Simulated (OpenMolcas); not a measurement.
**F: a chain of runs**

Wanted: a series of 9 runs (ROHF/def2-SVP, CASSCF(7,4)/def2-SVP, CASPT2(7,4)/def2-SVP, CASPT2[IPEA 0](7,4)/def2-SVP, SC-NEVPT2(7,4)/def2-SVP, PC-NEVPT2(7,4)/def2-SVP, MC-PDFT[tPBE](7,4)/def2-SVP, MC-PDFT[ftPBE](7,4)/def2-SVP, and more) of F. 

The calculation is run with OpenMolcas 26.06.

68 further runs of the same task are left out: 68 set aside as unsound or not needed.

### 1 A single-point energy at ROHF/def2-SVP (run 1)

Contents of step1.inp:

```
&GATEWAY
  BasLib=$CurrDir
  Coord
  1
  angstrom
  F        0.000000       0.000000       0.000000
  Basis=def2-SVP
  Group=NoSym

&SEWARD

&SCF
  UHF
  Spin=2
  PrOrbitals=1 1

&RASSCF
  FileOrb=$Project.UnaOrb
  Spin=2
  Nactel=1 0 0
  Inactive=4
  Ras2=1
  OutOrbitals=Canonical
  OrbListing=Nothing
```

The basis set def2-SVP is read from a file made from the Basis Set Exchange's data (not shown).

Started as:

```console
$ export MOLCAS_MEM=1860
$ pymolcas step1.inp > step1.log
```

The program printed:

```text
--- Start Module: gateway ---
[...]
--- Stop Module: gateway /rc=_RC_ALL_IS_WELL_ ---
[...]
      Basis functions           14
[...]
--- Start Module: scf ---
[...]
       Convergence after   9 Iterations
[...]
::    Total SCF energy                                -99.2840512006
[...]
      Total spin, S                                     0.5012059072
[...]
--- Stop Module: scf /rc=_RC_ALL_IS_WELL_ ---
[...]
--- Start Module: rasscf ---
[...]
      Number of active orbitals                  1
[...]
      Spin quantum number                      0.5
[...]
      Active orbitals                            1
[...]
      Number of CSFs                             1
[...]
      Number of root(s) required                 1
[...]
      Convergence after  5 iterations
[...]
      printout of CI-coefficients larger than  0.05 for root  1
      energy=     -99.280473
      conf/sym  1     Coeff  Weight
             1  u   1.00000 1.00000
      Natural orbitals and occupation numbers for root  1
      sym 1:   1.000000
      ************************************************************************************************************************
      *                                                    Final results                                                     *
[...]
::    RASSCF root number  1 Total energy:    -99.28047308
[...]
      Total electronic charge=    9.000000
      Total            charge=   -0.000000
[...]
      Dipole Moment (debye):
      Origin of the operator (angstrom)=    0.0000    0.0000    0.0000
                   X=  2.6250E-17               Y=  3.7852E-16               Z= -1.5499E-16           Total=  4.0987E-16
      Quadrupole Moment (debye*angstrom):
[...]
--- Stop Module: rasscf /rc=_RC_ALL_IS_WELL_ ---
[...]
```

It took 8.8 s on 1 thread of Intel Xeon at 2.50GHz (Skylake/Cascade Lake), shared host; peak memory 0.37 GiB.

### 2 The F atom: the energy at CASSCF(7,4)/def2-SVP (run 2)

Contents of step2.input:

```
* F CASSCF

&GATEWAY
  BasLib = $CurrDir
  Coord
  1
  angstrom
  F        0.000000       0.000000       0.000000
  Basis = def2-SVP
  Group = NoSym

&SEWARD

&RASSCF
  FileOrb = $CurrDir/step1.RasOrb
  Spin = 2
  Nactel = 7 0 0
  Inactive = 1
  Ras2 = 4
  OrbListing = Nothing
  OrbAppear = Compact
```

The basis set def2-SVP is read from a file made from the Basis Set Exchange's data (not shown).

Run the same way, it converges to -99.28047 Eh (log not shown).

### 3 The F atom: the energy at CASPT2(7,4)/def2-SVP (run 3)

Contents of step3.input:

```
>>> EXPORT MOLCAS_PRINT=2

&GATEWAY
  BasLib
  $CurrDir
  Coord
  1
  angstrom
  F        0.000000       0.000000       0.000000
  Basis
  def2-SVP
  Group
  NoSym

&SEWARD

&RASSCF
  FileOrb
  $CurrDir/step2.RasOrb
  Spin
  2
  Nactel
  7 0 0
  Inactive
  1
  Ras2
  4
  OrbListing
  Nothing
  OrbAppear
  Compact

&CASPT2
  IPEA
  0.25
  Imaginary
  0.1
  Frozen
  1
```

The basis set def2-SVP is read from a file made from the Basis Set Exchange's data (not shown).

Started as:

```console
$ export MOLCAS_MEM=1860
$ pymolcas step3.input > step3.log
```

The program printed:

```text
--- Start Module: gateway ---
[...]
--- Stop Module: gateway /rc=_RC_ALL_IS_WELL_ ---
[...]
      Basis functions           14
[...]
--- Start Module: rasscf ---
[...]
      Number of active orbitals                  4
[...]
      Spin quantum number                      0.5
[...]
      Active orbitals                            4
[...]
      Number of CSFs                             4
[...]
      Number of root(s) required                 1
[...]
      Convergence after  4 iterations
[...]
      printout of CI-coefficients larger than  0.05 for root  1
      energy=     -99.280473
      conf/sym  1111     Coeff  Weight
             1  222u   1.00000 1.00000
      Natural orbitals and occupation numbers for root  1
      sym 1:   2.000000   2.000000   2.000000   1.000000
      ************************************************************************************************************************
      *                                                    Final results                                                     *
[...]
::    RASSCF root number  1 Total energy:    -99.28047308
[...]
      Total electronic charge=    9.000000
      Total            charge=   -0.000000
[...]
      Dipole Moment (debye):
      Origin of the operator (angstrom)=    0.0000    0.0000    0.0000
                   X=  2.6250E-17               Y=  3.7852E-16               Z= -1.5499E-16           Total=  4.0987E-16
      Quadrupole Moment (debye*angstrom):
[...]
--- Stop Module: rasscf /rc=_RC_ALL_IS_WELL_ ---
[...]
--- Start Module: caspt2 ---
[...]
      E2 (Variational):          -0.1444864168
      Total energy:             -99.4249594999
[...]
      Reference weight:           0.97346
[...]
::    CASPT2 Root  1     Total energy:    -99.42495950
[...]
--- Stop Module: caspt2 /rc=_RC_ALL_IS_WELL_ ---
[...]
```

Wall time 7.5 s (1 thread of Intel Xeon at 2.50GHz (Skylake/Cascade Lake), shared host); peak memory 0.37 GiB.

Runs 4 to 8 aren't shown in full; the table further down has their settings and results.

### 4 The F atom: a single-point energy at MRCI(7,4)/def2-SVP (run 9)

Contents of step9.input:

```
&GATEWAY
  BasLib=$CurrDir
  Coord
  1
  angstrom
  F        0.000000       0.000000       0.000000
  Basis=def2-SVP
  Group=NoSym

&SEWARD

&RASSCF
  FileOrb=$CurrDir/step2.RasOrb
  Spin=2
  Nactel=7 0 0
  Inactive=1
  Ras2=4
  OrbListing=Nothing
  OrbAppear=Compact

&MOTRA
  LumOrb
  Frozen=1

&GUGA
  Electrons=7
  Spin=2
  Inactive=0
  Active=4
  CIAll=1

&MRCI
  SDCI
```

The basis set def2-SVP is read from a file made from the Basis Set Exchange's data (not shown).

Run the same way, it converges to -99.43073 Eh (log not shown).

### 5 The series

```tsv
run	level	active rule	inactive	energy (Eh)	dipole moment (D) of the reference	wall time
1	ROHF/def2-SVP	–	–	-99.280473	0.00	8.8 s
2	CASSCF(7,4)/def2-SVP	full valence	1	-99.280473	0.00	6 s
3	CASPT2(7,4)/def2-SVP	full valence	1	-99.424959	0.00	7.5 s
4	CASPT2[IPEA 0](7,4)/def2-SVP	full valence	1	-99.426855	0.00	6.3 s
5	SC-NEVPT2(7,4)/def2-SVP	full valence	1	-99.406070	0.00	6.6 s
6	PC-NEVPT2(7,4)/def2-SVP	full valence	1	-99.406346	0.00	6.6 s
7	MC-PDFT[tPBE](7,4)/def2-SVP	full valence	1	-99.530356	0.00	6.6 s
8	MC-PDFT[ftPBE](7,4)/def2-SVP	full valence	1	-99.561189	0.00	8.1 s
9	MRCI(7,4)/def2-SVP	full valence	1	-99.430731	0.00	7.6 s
```

### 6 Outcome

| quantity | value |
| --- | --- |
| F atom, run 9: total energy | -99.43073 Eh |
| F atom, run 9: dipole moment (CASSCF density) | 0.00 D |

What this shows: Below the ROHF energy at the same shape and in the same basis (def2-SVP): CASSCF(7,4) +0.0 mEh; CASPT2(7,4) -144.5 mEh; CASPT2[IPEA 0](7,4) -146.4 mEh; SC-NEVPT2(7,4) -125.6 mEh; PC-NEVPT2(7,4) -125.9 mEh; MRCI(7,4) -150.3 mEh. Active-space methods hold only the correlation inside their space unless a perturbation or CI step follows. All runs together took 64 s, the longest 8.8 s.
